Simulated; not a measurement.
# YNb2O5: one candidate of a structure search, part 2 of 2

Aim: relax a trial structure of YNb2O5 and see where it ends.

DFT PBE, scalar-relativistic, plane waves, PAW.

### Step 4. Final relaxation

The end of the coarse run is made exact in the group found at a tolerance of 0.06 Å and reduced to its primitive cell. The moments had died out, so spin is switched off.

input.yaml reads:

```yaml
crystal:
  lattice:
    - [6.6402291296, 0.0, 0.0]
    - [-3.3201145648, 5.7506071132, 0.0]
    - [0.0, 0.0, 3.9150918065]
  atoms:
    - { symbol: "Y", position: [0.0, 0.0, 0.0] }
    - { symbol: Nb, position: [0.3333333333, 0.6666666667, 0.5] }
    - { symbol: Nb, position: [0.6666666667, 0.3333333333, 0.5] }
    - { symbol: O, position: [0.3333333333, 0.6666666667, 0.0] }
    - { symbol: O, position: [0.0, 0.5, 0.5] }
    - { symbol: O, position: [0.5, 0.5, 0.5] }
    - { symbol: O, position: [0.5, 0.0, 0.5] }
    - { symbol: O, position: [0.6666666667, 0.3333333333, 0.0] }
basis:
  ecutwfc: 420
kpoints:
  mp_grid: { grid: [6, 6, 10] }
hamiltonian:
  xc: pbe
scf:
  occupations: { method: gaussian, width: 0.1 }
output:
  forces: true
  stress: true
  eigenvalues: true
  write_density: true
  write_potential: true
  elf: true
  volumetric_format: npy
relax:
  adjacent_minimum: "off"
  f_tol: 0.01
  max_steps: 80
  cell: { stress_tol: 0.05 }
```

Launch:

```
$ dft run input.yaml --threads 1 --pin off --max-ram 2560MiB --backend cpu --events-out ev --progress --plain --runs-dir out
```

Log, cut to the lines that bear on the results:

```text
Warning: RAYON_NUM_THREADS=1 ignored (pool sized by the plan → 1); use --threads N
[...]
Pseudopotentials: kind: paw
Pseudopotential: Y, paw, valence charge 11, recommended cutoff 420 eV (normal), Y.paw
Pseudopotential: Nb, paw, valence charge 13, recommended cutoff 420 eV (normal), Nb.paw
Pseudopotential: O, paw, valence charge 6, recommended cutoff 420 eV (normal), O.paw
Functional definition: PBE
[...]
Crystal: 8 atoms, lattice volume = 149.499 Å³
Basis set: ecut = 420 eV, 2881 PW (Γ), exchange–correlation on 90×90×54 points (8 copies of the dense FFT grid, shifted against one another)
Bands: 42, of which v1, the nominal top of the filled ones, is band 34 counted from 1 (33 counted from 0)
Symmetry: 24 space group operations
Space group: P6/mmm (ITA 191), of the structure as read, at distance tolerance 5.3e-5 Å
k-points: 42 of 360
[...]
  F+E_penalty+E_count = -15793.82118038 eV   max|allowed force component| = 6.429e-17 eV/Å   (the final SCF, on the basis selected at the relaxed cell)
  cell:  # Å, volume = 149.4028 Å³
    - [6.629931289270256, -3.6143918903400335e-34, -2.007995494633352e-34]
    - [-3.314965644635128, 5.741688921853358, 1.3517927691241125e-34]
    - [-1.1839179876297311e-34, 2.3678359752594623e-35, 3.924732537443317]
  atoms:
    - { symbol: Y, position: [-2.372033685886967e-36, -1.7443175876172524e-37, -1.608611746708759e-86] }
    - { symbol: Nb, position: [0.3333333333333333, 0.6666666666666667, 0.4999999999999999] }
    - { symbol: Nb, position: [0.6666666666666667, 0.3333333333333333, 0.4999999999999999] }
    - { symbol: O, position: [0.3333333333333333, 0.6666666666666667, -3.3409558876152446e-51] }
    - { symbol: O, position: [2.7755575615628914e-17, 0.5, 0.4999999999999999] }
    - { symbol: O, position: [0.5, 0.5, 0.4999999999999999] }
    - { symbol: O, position: [0.49999999999999994, -1.0640337284465254e-35, 0.4999999999999999] }
    - { symbol: O, position: [0.6666666666666667, 0.3333333333333333, 2.6727647100921956e-51] }
```

It took 64 s on 1 thread of Intel Xeon at 2.70GHz, shared host; peak memory 0.56 GiB.

Relaxation path:

| step | E - E(step 1) (eV/cell) | largest force component (eV/Å) | pressure (GPa) | volume (Å³) |
| --- | --- | --- | --- | --- |
| 1 | 0.0000 | 0.0000 | 0.04 | 149.50 |
| 2 | -0.0013 | 0.0000 | -0.04 | 149.50 |
| 3 | -0.0017 | 0.0000 | 0.02 | 149.40 |
| 4 | -0.0015 | 0.0000 | 0.02 | 149.40 |

Step 1 is the start. Step 4 repeats the geometry before it on a plane-wave basis chosen anew for that cell, so its energy need not be comparable with the rows above.

|  | before | after | change |
| --- | --- | --- | --- |
| a (Å) | 6.640 | 6.630 | -0.2 % |
| b (Å) | 6.640 | 6.630 | -0.2 % |
| c (Å) | 3.915 | 3.925 | +0.2 % |
| volume (Å³/atom) | 18.69 | 18.68 | -0.1 % |
| shortest distance (Å) | 1.917 | 1.914 | -0.2 % |
| space group (0.01 Å) | P6/mmm | P6/mmm | same |

The run keeps the 24 symmetry operations of the start, so it could not have lowered the symmetry.

Density in a lattice plane of the grid's cell (edges 6.63 and 6.63 Å, at 0.500 of the third edge), which holds Nb and O.

Ten even steps from '0' (0.04 e/Å³) to '9' (7.70 e/Å³):
```
000000000147631000000000
000000000123200000000000
000000000011000000000000
000000001221000000000000
000000024542000000000000
000000366652000000000000
000002565641000000000000
122112565311222100000000
664111332113664100000013
973100000137973100000137
631000000146631123311146
100000000122211356521122
000000000000014656520000
000000000000025666300000
000000000000024542000000
000000000000012210000000
000000000000011000000000
000000000000232100000000
000000000013674100000000
000000000037973000000000
```
Columns run along the first of these edges and rows up along the second, over one cell in 24 and 20 even steps from the bottom left corner. Atoms in the plane (fractional): Nb at (0.33, 0.67), Nb at (0.67, 0.33), O at (0.00, 0.50), O at (0.50, 0.50), O at (0.50, 1.00).

ELF in the same plane.

Ten even steps from '0' (0.04) to '9' (0.81):
```
888741037997799620157888
887520136899985200367888
764200012344310001357888
321000024554200000135665
101100489898400110012321
234313994598213431000001
788526841684378863100014
999736888745999973000268
779736996369779951000499
269612421696269612421696
799400015997796369963797
986200037999954788863799
741000136887348614862588
210000013431289549931343
112321001100489898400110
356653100000245542000012
788875310001344321000246
888876300258999863102578
888875102699779973014788
778863115996269951136887
```
Columns run along the first of these edges and rows up along the second, over one cell in 24 and 20 even steps from the bottom left corner. Atoms in the plane (fractional): Nb at (0.33, 0.67), Nb at (0.67, 0.33), O at (0.00, 0.50), O at (0.50, 0.50), O at (0.50, 1.00).

Both are smooth fields of the valence electrons: close to the nuclei they are not physical.

The highest ELF values outside the cores: 0.84 beside O, off the lines to its neighbours, 0.6 Å from O; 0.83 in the shell around O, 0.6 Å from O; 0.70 between the atoms, 2.1 Å from Y.

### Step 5. Results

What follows sums up all 2 parts. Changes of volume or cell count from the first structure of part 1.

| quantity | value |
| --- | --- |
| symmetry at the end (tolerance 0.05 Å) | space group P6/mmm (No. 191) |
| conventional cell | a = 6.630 Å, b = 6.630 Å, c = 3.925 Å, α = 90.00°, β = 90.00°, γ = 120.00° |
| volume | 18.68 Å³/atom |
| energy over the elements (uncorrected; H, N, O, F and Cl as molecules) | -1.97 eV/atom |
| gap on the mesh | none (metal) |

In words: The space group P6/mmm (No. 191) is kept, and the volume per atom shrinks by 28.7 % from the first guess. It lies below the elements, which doesn't yet make it stable: competing phases were not computed in this session. No finished test with a distortion of lower symmetry is shown, so the end may be a saddle point. Some metallic runs here have no spin polarisation while others do, so their energies compare only roughly. Other magnetic orders were not searched.
